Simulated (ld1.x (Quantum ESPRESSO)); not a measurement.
**Pseudopotential generation for S: PAW, PBE**

Do these settings give a usable potential? It is generated, then checked for transferability, scattering, ghosts and hardness.

Program: ld1.x (Quantum ESPRESSO) 7.5. Reference atom: PBE, scalar-relativistic, spherical and spin-unpolarised. All values are calculated.

**1. The design**

The settings as typed:

```json
{"element": "sulfur (S, Z = 16)", "type": "PAW", "frozen core": "[Ne]", "valence charge": "6", "reference configuration": "3s2 3p4", "partial waves": "3s (bound): rcut 1.10, rcutus 1.20 bohr; 3s channel at -0.5 Ry: rcut 1.10, rcutus 1.20 bohr; 3p (bound): rcut 1.20, rcutus 1.25 bohr; 3p channel at 1.4 Ry: rcut 1.20, rcutus 1.25 bohr; 3d channel at 0.45 Ry: rcut 0.75, rcutus 1.00 bohr; 3d channel at 1.15 Ry: rcut 0.75, rcutus 1.00 bohr", "local potential": "all-electron potential smoothed inside 1.15 bohr (lloc = -1)", "core correction": "Bessel-smoothed model core inside 0.75 bohr", "augmentation charge": "BESSEL, radius 0.75 bohr"}
```

The nodes and maxima of the atom's own shells, from an earlier all-electron run, set the scale for the radii.

All-electron outer shells of the reference configuration (PBE, scalar-relativistic, ld1.x):

```json
{"shell": "2s", "level (eV)": "-211.71", "outermost node (bohr)": "0.13", "outermost maximum (bohr)": "0.39"}
{"shell": "2p", "level (eV)": "-156.51", "outermost node (bohr)": "–", "outermost maximum (bohr)": "0.33"}
{"shell": "3s", "level (eV)": "-17.26", "outermost node (bohr)": "0.60", "outermost maximum (bohr)": "1.40"}
{"shell": "3p", "level (eV)": "-7.01", "outermost node (bohr)": "0.58", "outermost maximum (bohr)": "1.61"}
```

**2. Generating the potential**

The input, S.in:

```
 &input
   title='S', zed=16., rel=1, dft='PBE', iswitch=3,
   config='[Ne] 3s2 3p4 3d-2',
   nld=3, rlderiv=1.35, eminld=-3.0, emaxld=5.0, deld=0.02
 /
 &inputp
   pseudotype=3, lpaw=.true., tm=.true., lloc=-1, rcloc=1.15,
   nlcc=.true., new_core_ps=.true., rcore=0.75,
   which_augfun='BESSEL', rmatch_augfun=0.75,
   file_pseudopw='S.UPF', file_wfcaegen='ae.wfc', file_wfcncgen='nc.wfc', file_beta='beta', file_chi='chi', file_wfcusgen='us.wfc'
 /
6
3S  1  0   2.00   0.00  1.10  1.20  0.0
3S  1  0   0.00  -0.50  1.10  1.20  0.0
3P  2  1   4.00   0.00  1.20  1.25  0.0
3P  2  1   0.00   1.40  1.20  1.25  0.0
3D  3  2  -2.00   0.45  0.75  1.00  0.0
3D  3  2  -2.00   1.15  0.75  1.00  0.0
 &test
   configts(1)='3s2 3p4'
 /
```

Run with:

```sh
$ ld1.x < S.in > S.out
```

What the program wrote to S.out (without the banner and most projector matrices):

```text
     Program LD1 v.7.5
     --------------------------- All-electron run ----------------------------

     S
     scalar relativistic calculation

     atomic number is 16.00
     dft =PBE   lsd =0 sic =0 latt =0  beta=0.20 tr2=1.0E-14
     Exchange-correlation= PBE
                           (   1   4   3   4   0   0   0)
     mesh =1151 r(mesh) =  99.72449 a.u. xmin = -7.00 dx = 0.01250
     1 Ry =  13.60569312 eV, c = 137.03599908

     n l     nl                  e(Ry)          e(Ha)          e(eV)
     1 0     1S 1( 2.00)      -176.8331       -88.4165     -2405.9365
     2 0     2S 1( 2.00)       -15.5603        -7.7802      -211.7088
     2 1     2P 1( 6.00)       -11.5030        -5.7515      -156.5061
     3 0     3S 1( 2.00)        -1.2683        -0.6342       -17.2564
     3 1     3P 1( 4.00)        -0.5151        -0.2576        -7.0088

     final scf error:  9.0E-15 reached in  24 iterations

     Etot =    -798.093271 Ry,    -399.046635 Ha,  -10858.612127 eV

     Ekin =     801.127733 Ry,     400.563866 Ha,   10899.898083 eV
     Encl =   -1902.852675 Ry,    -951.426338 Ha,  -25889.629557 eV
     Eh   =     354.564312 Ry,     177.282156 Ha,    4824.093224 eV
     Exc  =     -50.932641 Ry,     -25.466320 Ha,    -692.973877 eV

     normalization and overlap integrals

     s(1S/1S) =  1.000000  <r> =   0.0969  <r2> =    0.0126  r(max) =   0.0633
     s(2S/2S) =  1.000000  <r> =   0.4790  <r2> =    0.2731  r(max) =   0.3877
     s(2P/2P) =  1.000000  <r> =   0.4425  <r2> =    0.2449  r(max) =   0.3254
     s(3S/3S) =  1.000000  <r> =   1.6944  <r2> =    3.3424  r(max) =   1.4048
     s(3P/3P) =  1.000000  <r> =   2.0716  <r2> =    5.1763  r(max) =   1.6119

     ------------------------ End of All-electron run ------------------------

     --------------------- Generating PAW atomic setup --------------------

      Generating local potential from pseudized AE potential:
      Matching radius rcloc =   1.1500

      Local pseudo, rcloc= 1.136 Estimated cut-off energy=    18.48 Ry

      Computing core charge for nlcc:

       r > 0.75 : true rho core
      Core charge pseudized with two Bessel functions
      Integrated core pseudo-charge :   6.47
      Wfc-us  3S rcutus= 1.194  Estimated cut-off energy=    29.23 Ry
      Wfc-us  3S rcutus= 1.194  Estimated cut-off energy=    30.15 Ry
      Wfc-us  3P rcutus= 1.255  Estimated cut-off energy=    45.43 Ry
      Wfc-us  3P rcutus= 1.255  Estimated cut-off energy=    48.13 Ry
      Wfc-us  3D rcutus= 1.002  Estimated cut-off energy=   105.29 Ry
      Wfc-us  3D rcutus= 1.002  Estimated cut-off energy=   106.20 Ry

     Required augmentation: BESSEL   radius:    0.750000
     Suggested rho cutoff for augmentation: 175.59 Ry

     Estimated PAW energy =  -65.992128 Ryd

     The PAW screened D coefficients
     0.77107     0.86452     0.00000     0.00000     0.00000     0.00000
     0.86452     0.96786     0.00000     0.00000     0.00000     0.00000
     0.00000     0.00000     0.39358     0.53596     0.00000     0.00000
     0.00000     0.00000     0.53596     0.72291     0.00000     0.00000
     0.00000     0.00000     0.00000     0.00000    -0.56869    -0.58078
     0.00000     0.00000     0.00000     0.00000    -0.58078    -0.59277

     The PAW descreened D coefficients (US)
     1.03379     1.12093     0.00000     0.00000     0.00000     0.00000
     1.12093     1.21496     0.00000     0.00000     0.00000     0.00000
     0.00000     0.00000     0.53717     0.66167     0.00000     0.00000
     0.00000     0.00000     0.66167     0.81150     0.00000     0.00000
     0.00000     0.00000     0.00000     0.00000    -0.53121    -0.53683
     0.00000     0.00000     0.00000     0.00000    -0.53683    -0.54200

     ------------------- End of pseudopotential generation -------------------

     [... the all-electron block is printed once more ...]


     Computing logarithmic derivative in   1.34471
     Computing logarithmic derivative in   1.34471
     Computing the partial wave expansion
     R is outside the sphere for l=    0 j= 0.00
     R is outside the sphere for l=    0 j= 0.00
     R is outside the sphere for l=    1 j= 0.00
     R is outside the sphere for l=    1 j= 0.00
     R is outside the sphere for l=    2 j= 0.00
     R is outside the sphere for l=    2 j= 0.00

     ---------------------- Testing the pseudopotential ----------------------

     S
     scalar relativistic calculation

     atomic number is 16.00   valence charge is  6.00
     dft = SLA  PW   PBX  PBC   lsd =0 sic =0 latt =0  beta=0.20 tr2=1.0E-14
     mesh =1151 r(mesh) =  99.72449 xmin = -7.00 dx = 0.01250

     n l     nl             e AE (Ry)        e PS (Ry)    De AE-PS (Ry)
     1 0     3S   1( 2.00)       -1.26832       -1.26834        0.00001
     2 1     3P   1( 4.00)       -0.51514       -0.51514        0.00000

     eps = 9.4E-18  iter =  4

     Etot =    -798.093271 Ry,    -399.046635 Ha,  -10858.612127 eV
     Etotps =   -65.992145 Ry,     -32.996073 Ha,    -897.868874 eV

     Ekin =      26.233730 Ry,      13.116865 Ha,     356.928082 eV
     Encl =     -58.142733 Ry,     -29.071367 Ha,    -791.072187 eV
     Ehrt =      16.849491 Ry,       8.424745 Ha,     229.249002 eV
     Ecxc =     -50.932633 Ry,     -25.466316 Ha,    -692.973772 eV
     (Ecc =     -16.911017 Ry,      -8.455508 Ha,    -230.086107 eV)

     ---------------------- End of pseudopotential test ----------------------
```

It took 1.9 s on 1 thread of Intel Xeon Gold 6455B, shared host. This counts the later configuration tests of the new file too.

All-electron and pseudo partial waves u(r) = r·R(r), from the program's wave files:

```tsv
r (bohr)	3s AE	3s PS
0.062	0.2081	0.0048
0.125	0.0146	0.0116
0.188	-0.2087	0.0221
0.250	-0.3520	0.0376
0.312	-0.4059	0.0594
0.375	-0.3848	0.0890
0.438	-0.3097	0.1265
0.500	-0.2031	0.1709
0.562	-0.0795	0.2224
0.625	0.0516	0.2809
0.688	0.1801	0.3442
0.750	0.2988	0.4096
0.812	0.4066	0.4762
0.875	0.5034	0.5429
0.938	0.5868	0.6066
1.000	0.6560	0.6644
1.062	0.7130	0.7155
1.125	0.7590	0.7593
1.188	0.7937	0.7937
1.250	0.8180	0.8180
1.312	0.8334	0.8334
1.375	0.8410	0.8410
1.438	0.8416	0.8416
1.500	0.8363	0.8363
1.562	0.8261	0.8261
1.625	0.8115	0.8115
```

**3. Configuration tests**

The input, S.test.in:

```
 &input
   title='S', zed=16., rel=1, dft='PBE', iswitch=2,
   config='[Ne] 3s2 3p4 3d-2'
 /
 &test
   file_pseudo='S.UPF', nconf=8,
   configts(1)='3s2 3p4',
   configts(2)='3s2 3p3',
   configts(3)='3s2 3p2',
   configts(4)='3s2 3p1',
   configts(5)='3s1 3p4',
   configts(6)='3s1 3p5',
   configts(7)='3s2 3p0',
   configts(8)='3s2 3p3.5'
 /
```

Run with:

```sh
$ ld1.x < S.test.in > S.test.out
```

S.test.out, the pseudopotential blocks:

```text
     ---------------------- Testing the pseudopotential ----------------------

     S
     scalar relativistic calculation

     atomic number is 16.00   valence charge is  6.00
     dft =SLA  PW   PBX  PBC   lsd =0 sic =0 latt =0  beta=0.20 tr2=1.0E-14
     mesh =1151 r(mesh) =  99.72449 xmin = -7.00 dx = 0.01250

     n l     nl             e AE (Ry)        e PS (Ry)    De AE-PS (Ry)
     1 0     3S   1( 2.00)       -1.26832       -1.26834        0.00001
     2 1     3P   1( 4.00)       -0.51514       -0.51514        0.00000

     eps = 9.4E-18  iter =  4

     Etot =    -798.093271 Ry,    -399.046635 Ha,  -10858.612127 eV
     Etotps =   -65.992145 Ry,     -32.996073 Ha,    -897.868874 eV

     Ekin =      26.233730 Ry,      13.116865 Ha,     356.928082 eV
     Encl =     -58.142733 Ry,     -29.071367 Ha,    -791.072187 eV
     Ehrt =      16.849491 Ry,       8.424745 Ha,     229.249002 eV
     Ecxc =     -50.932633 Ry,     -25.466316 Ha,    -692.973772 eV
     (Ecc =     -16.911017 Ry,      -8.455508 Ha,    -230.086107 eV)

     ---------------------- End of pseudopotential test ----------------------

     ---------------------- Testing the pseudopotential ----------------------

     S
     scalar relativistic calculation

     atomic number is 16.00   valence charge is  6.00
     dft =SLA  PW   PBX  PBC   lsd =0 sic =0 latt =0  beta=0.20 tr2=1.0E-14
     mesh =1151 r(mesh) =  99.72449 xmin = -7.00 dx = 0.01250

     n l     nl             e AE (Ry)        e PS (Ry)    De AE-PS (Ry)
     1 0     3S   1( 2.00)       -2.03078       -2.03095        0.00017
     2 1     3P   1( 3.00)       -1.23448       -1.23460        0.00012

     eps = 4.1E-15  iter =  6

     Etot =    -797.228268 Ry,    -398.614134 Ha,  -10846.843170 eV
     Etotps =   -65.127041 Ry,     -32.563521 Ha,    -886.098536 eV
     dEtot_ae =       0.865002 Ry
     dEtot_ps =       0.865104 Ry,   Delta E=      -0.000101 Ry

     Ekin =      25.222553 Ry,      12.611277 Ha,     343.170317 eV
     Encl =     -52.696474 Ry,     -26.348237 Ha,    -716.972051 eV
     Ehrt =      12.629583 Ry,       6.314791 Ha,     171.834225 eV
     Ecxc =     -50.282703 Ry,     -25.141352 Ha,    -684.131027 eV
     (Ecc =     -16.911017 Ry,      -8.455508 Ha,    -230.086107 eV)

     ---------------------- End of pseudopotential test ----------------------

     ---------------------- Testing the pseudopotential ----------------------

     S
     scalar relativistic calculation

     atomic number is 16.00   valence charge is  6.00
     dft =SLA  PW   PBX  PBC   lsd =0 sic =0 latt =0  beta=0.20 tr2=1.0E-14
     mesh =1151 r(mesh) =  99.72449 xmin = -7.00 dx = 0.01250

     n l     nl             e AE (Ry)        e PS (Ry)    De AE-PS (Ry)
     1 0     3S   1( 2.00)       -2.89551       -2.89644        0.00093
     2 1     3P   1( 2.00)       -2.05644       -2.05725        0.00082

     eps = 7.6E-15  iter =  8

     Etot =    -795.590456 Ry,    -397.795228 Ha,  -10824.559602 eV
     Etotps =   -63.488724 Ry,     -31.744362 Ha,    -863.808089 eV
     dEtot_ae =       2.502814 Ry
     dEtot_ps =       2.503422 Ry,   Delta E=      -0.000607 Ry

     Ekin =      23.199437 Ry,      11.599719 Ha,     315.644426 eV
     Encl =     -45.822420 Ry,     -22.911210 Ha,    -623.445781 eV
     Ehrt =       8.639543 Ry,       4.319772 Ha,     117.546974 eV
     Ecxc =     -49.505284 Ry,     -24.752642 Ha,    -673.553708 eV
     (Ecc =     -16.911017 Ry,      -8.455508 Ha,    -230.086107 eV)

     ---------------------- End of pseudopotential test ----------------------

     ---------------------- Testing the pseudopotential ----------------------

     S
     scalar relativistic calculation

     atomic number is 16.00   valence charge is  6.00
     dft =SLA  PW   PBX  PBC   lsd =0 sic =0 latt =0  beta=0.20 tr2=1.0E-14
     mesh =1151 r(mesh) =  99.72449 xmin = -7.00 dx = 0.01250

     n l     nl             e AE (Ry)        e PS (Ry)    De AE-PS (Ry)
     1 0     3S   1( 2.00)       -3.83970       -3.84270        0.00300
     2 1     3P   1( 1.00)       -2.96012       -2.96297        0.00285

     eps = 4.0E-15  iter =  7

     Etot =    -793.088429 Ry,    -396.544214 Ha,  -10790.517782 eV
     Etotps =   -60.984860 Ry,     -30.492430 Ha,    -829.741284 eV
     dEtot_ae =       5.004842 Ry
     dEtot_ps =       5.007286 Ry,   Delta E=      -0.002443 Ry

     Ekin =      20.001883 Ry,      10.000942 Ha,     272.139483 eV
     Encl =     -37.528009 Ry,     -18.764004 Ha,    -510.594570 eV
     Ehrt =       5.174703 Ry,       2.587351 Ha,      70.405420 eV
     Ecxc =     -48.633437 Ry,     -24.316718 Ha,    -661.691616 eV
     (Ecc =     -16.911017 Ry,      -8.455508 Ha,    -230.086107 eV)

     ---------------------- End of pseudopotential test ----------------------

     ---------------------- Testing the pseudopotential ----------------------

     S
     scalar relativistic calculation

     atomic number is 16.00   valence charge is  6.00
     dft =SLA  PW   PBX  PBC   lsd =0 sic =0 latt =0  beta=0.20 tr2=1.0E-14
     mesh =1151 r(mesh) =  99.72449 xmin = -7.00 dx = 0.01250

     n l     nl             e AE (Ry)        e PS (Ry)    De AE-PS (Ry)
     1 0     3S   1( 1.00)       -2.07941       -2.07967        0.00026
     2 1     3P   1( 4.00)       -1.27665       -1.27683        0.00017

     eps = 1.8E-15  iter =  7

     Etot =    -796.428698 Ry,    -398.214349 Ha,  -10835.964460 eV
     Etotps =   -64.327386 Ry,     -32.163693 Ha,    -875.218675 eV
     dEtot_ae =       1.664573 Ry
     dEtot_ps =       1.664759 Ry,   Delta E=      -0.000186 Ry

     Ekin =      24.357931 Ry,      12.178965 Ha,     331.406529 eV
     Encl =     -50.900603 Ry,     -25.450301 Ha,    -692.537984 eV
     Ehrt =      12.392237 Ry,       6.196119 Ha,     168.604980 eV
     Ecxc =     -50.176951 Ry,     -25.088476 Ha,    -682.692200 eV
     (Ecc =     -16.911017 Ry,      -8.455508 Ha,    -230.086107 eV)

     ---------------------- End of pseudopotential test ----------------------

     ---------------------- Testing the pseudopotential ----------------------

     S
     scalar relativistic calculation

     atomic number is 16.00   valence charge is  6.00
     dft =SLA  PW   PBX  PBC   lsd =0 sic =0 latt =0  beta=0.20 tr2=1.0E-14
     mesh =1151 r(mesh) =  99.72449 xmin = -7.00 dx = 0.01250

     n l     nl             e AE (Ry)        e PS (Ry)    De AE-PS (Ry)
     1 0     3S   1( 1.00)       -1.31802       -1.31809        0.00007
     2 1     3P   1( 5.00)       -0.55568       -0.55570        0.00002

     eps = 6.3E-15  iter =  7

     Etot =    -797.335435 Ry,    -398.667718 Ha,  -10848.301247 eV
     Etotps =   -65.234258 Ry,     -32.617129 Ha,    -887.557299 eV
     dEtot_ae =       0.757836 Ry
     dEtot_ps =       0.757887 Ry,   Delta E=      -0.000051 Ry

     Ekin =      25.400460 Ry,      12.700230 Ha,     345.590859 eV
     Encl =     -56.383234 Ry,     -28.191617 Ha,    -767.132983 eV
     Ehrt =      16.575738 Ry,       8.287869 Ha,     225.524399 eV
     Ecxc =     -50.827221 Ry,     -25.413611 Ha,    -691.539574 eV
     (Ecc =     -16.911017 Ry,      -8.455508 Ha,    -230.086107 eV)

     ---------------------- End of pseudopotential test ----------------------

     ---------------------- Testing the pseudopotential ----------------------

     S
     scalar relativistic calculation

     atomic number is 16.00   valence charge is  6.00
     dft =SLA  PW   PBX  PBC   lsd =0 sic =0 latt =0  beta=0.20 tr2=1.0E-14
     mesh =1151 r(mesh) =  99.72449 xmin = -7.00 dx = 0.01250

     n l     nl             e AE (Ry)        e PS (Ry)    De AE-PS (Ry)
     1 0     3S   1( 2.00)       -4.84547       -4.85294        0.00747  !
     2 1     3P   1( 0.00)       -3.92855       -3.93598        0.00743  !

     eps = 5.2E-17  iter =  7

     Etot =    -789.648916 Ry,    -394.824458 Ha,  -10743.720824 eV
     Etotps =   -57.540283 Ry,     -28.770141 Ha,    -782.875432 eV
     dEtot_ae =       8.444355 Ry
     dEtot_ps =       8.451862 Ry,   Delta E=      -0.007507 Ry

     Ekin =      15.479654 Ry,       7.739827 Ha,     210.611423 eV
     Encl =     -27.780343 Ry,     -13.890171 Ha,    -377.970820 eV
     Ehrt =       2.457110 Ry,       1.228555 Ha,      33.430689 eV
     Ecxc =     -47.696704 Ry,     -23.848352 Ha,    -648.946724 eV
     (Ecc =     -16.911017 Ry,      -8.455508 Ha,    -230.086107 eV)

     ---------------------- End of pseudopotential test ----------------------

     ---------------------- Testing the pseudopotential ----------------------

     S
     scalar relativistic calculation

     atomic number is 16.00   valence charge is  6.00
     dft =SLA  PW   PBX  PBC   lsd =0 sic =0 latt =0  beta=0.20 tr2=1.0E-14
     mesh =1151 r(mesh) =  99.72449 xmin = -7.00 dx = 0.01250

     n l     nl             e AE (Ry)        e PS (Ry)    De AE-PS (Ry)
     1 0     3S   1( 2.00)       -1.63479       -1.63484        0.00005
     2 1     3P   1( 3.50)       -0.86020       -0.86023        0.00003

     eps = 1.5E-16  iter =  6

     Etot =    -797.750777 Ry,    -398.875388 Ha,  -10853.952260 eV
     Etotps =   -65.649622 Ry,     -32.824811 Ha,    -893.208613 eV
     dEtot_ae =       0.342494 Ry
     dEtot_ps =       0.342523 Ry,   Delta E=      -0.000029 Ry

     Ekin =      25.843591 Ry,      12.921795 Ha,     351.619963 eV
     Encl =     -55.601559 Ry,     -27.800779 Ha,    -756.497742 eV
     Ehrt =      14.734539 Ry,       7.367269 Ha,     200.473612 eV
     Ecxc =     -50.626193 Ry,     -25.313096 Ha,    -688.804445 eV
     (Ecc =     -16.911017 Ry,      -8.455508 Ha,    -230.086107 eV)

     ---------------------- End of pseudopotential test ----------------------
```

Excitation and ionisation energies from 3s2 3p4, with the error of the potential.

| valence configuration | charge | ΔE all-electron (eV) | error AE − PS (meV) |
| --- | --- | --- | --- |
| 3s2 3p3 | +1 | 11.769 | -1.4 |
| 3s2 3p2 | +2 | 34.053 | -8.3 |
| 3s2 3p1 | +3 | 68.094 | -33 |
| 3s1 3p4 | +1 | 22.648 | -2.5 |
| 3s1 3p5 | 0 | 10.311 | -0.7 |
| 3s2 3p0 | +4 | 114.891 | -102 |
| 3s2 3p3.5 | +0.5 | 4.660 | -0.4 |

**4. Scattering by logarithmic derivatives**

Taken from the files of the generation run. The phase is arctan(r·u′/u) with u = r·R, unwrapped, with energies in Ry. A pole is an energy at which the radial function vanishes at the test radius. The pseudo phase is shifted by a multiple of π to meet the all-electron one at the reference energy. Levels narrower than the energy grid can be missing from the poles. The last column is the largest difference on the grid between −1 and +1 Ry.

| channel | radius (bohr) | reference (Ry) | poles AE | poles PS | window around the reference with phases within 0.05 rad (Ry) | largest difference near zero (rad) |
| --- | --- | --- | --- | --- | --- | --- |
| s | 1.34 | -1.27 | none | none | the whole range | 0.000 |
| p | 1.34 | -0.52 | none | none | the whole range | 0.000 |
| d | 1.34 | 0.45 | none | none | the whole range | 0.000 |

Phases (rad) along the scan:

```tsv
E (Ry)	d AE	d PS	s AE	s PS
-3.00	1.169	1.169	0.846	0.846
-2.52	1.141	1.141	0.731	0.731
-2.04	1.108	1.108	0.577	0.576
-1.56	1.067	1.067	0.368	0.368
-1.08	1.015	1.015	0.101	0.101
-0.60	0.947	0.947	-0.205	-0.205
-0.12	0.857	0.857	-0.499	-0.499
0.36	0.733	0.733	-0.741	-0.741
0.84	0.555	0.555	-0.925	-0.925
1.32	0.301	0.301	-1.061	-1.060
1.80	-0.036	-0.036	-1.162	-1.162
2.28	-0.405	-0.405	-1.240	-1.239
2.76	-0.723	-0.723	-1.300	-1.300
3.24	-0.955	-0.956	-1.349	-1.348
3.72	-1.118	-1.119	-1.389	-1.388
4.20	-1.234	-1.235	-1.423	-1.421
4.68	-1.319	-1.320	-1.452	-1.449
```

**5. Plane-wave convergence, by spherical Bessel functions**

This step uses the generator's waves and projectors in a separate script. Basis: spherical Bessel functions vanishing at 20 bohr, q² up to the cutoff; potential fixed at the reference.

All-electron valence levels (Ry): 3s -1.2683, 3p -0.5151. The lowest levels of each channel (Ry) by cutoff; the last column sums, over occupied levels, occupation times the distance from the level at 400 Ry. A positive value at high cutoff is not a bound level.

```tsv
cutoff (Ry)	s #1	s #2	p #1	d #1	f #1	Σ f·Δε (mRy)
8	-1.2671	-0.0291	-0.4973	0.0706	0.1174	74.0
15	-1.2765	-0.0292	-0.5127	0.0705	0.1174	26.2
21	-1.2776	-0.0499	-0.5133	0.0704	0.1174	26.2
30	-2.3862	-1.2672	-0.5148	0.0703	0.1174	4.0
35	-3.1954	-1.2678	-0.5150	0.0703	0.1174	1.9
45	-3.7636	-1.2679	-0.5151	0.0703	0.1174	1.4
50	-3.8551	-1.2681	-0.5151	0.0703	0.1174	0.9
60	-3.8777	-1.2683	-0.5151	0.0702	0.1174	0.4
400	-3.8906	-1.2684	-0.5152	0.0702	0.1174	0.0
```

The sum stays within 10 mRy from 30 Ry and within 1 mRy from 50 Ry. The sum leaves out empty levels, which can need more. Ghost test: ghost state, bound below the all-electron valence or empty levels of the same l: s at -52.9 eV.

**6. Summary of results**

| quantity | value |
| --- | --- |
| cutoffs for 10 and 1 mRy, occupied levels | 30 Ry and 50 Ry |
| bound ghosts | s at -52.93 eV |
| largest test error (AE − PS) | -102 meV, for 3s2 3p0 |
| largest phase difference near zero energy, channels read | 0.000 rad |
| lowest eigenvalue of the overlap (Bessel basis) | 0.600 (s) |

In words: It has a bound ghost (s), a state that the atom doesn't have, and that rules the file out. The worst unpolarised test, 3s2 3p0, is off by 102 meV on 114.9 eV; by total energies transferability rates as fair for so large an energy. That test lies far up in energy; among those under 40 eV, nearer to bonding, the largest error is 8.3 meV. It counts as soft on the atom at that tolerance, with 30 Ry needed at the looser tolerance. Near zero energy the phases of the channels with partial waves agree within 0.001 rad. All of this concerns the isolated atom, not yet a solid.
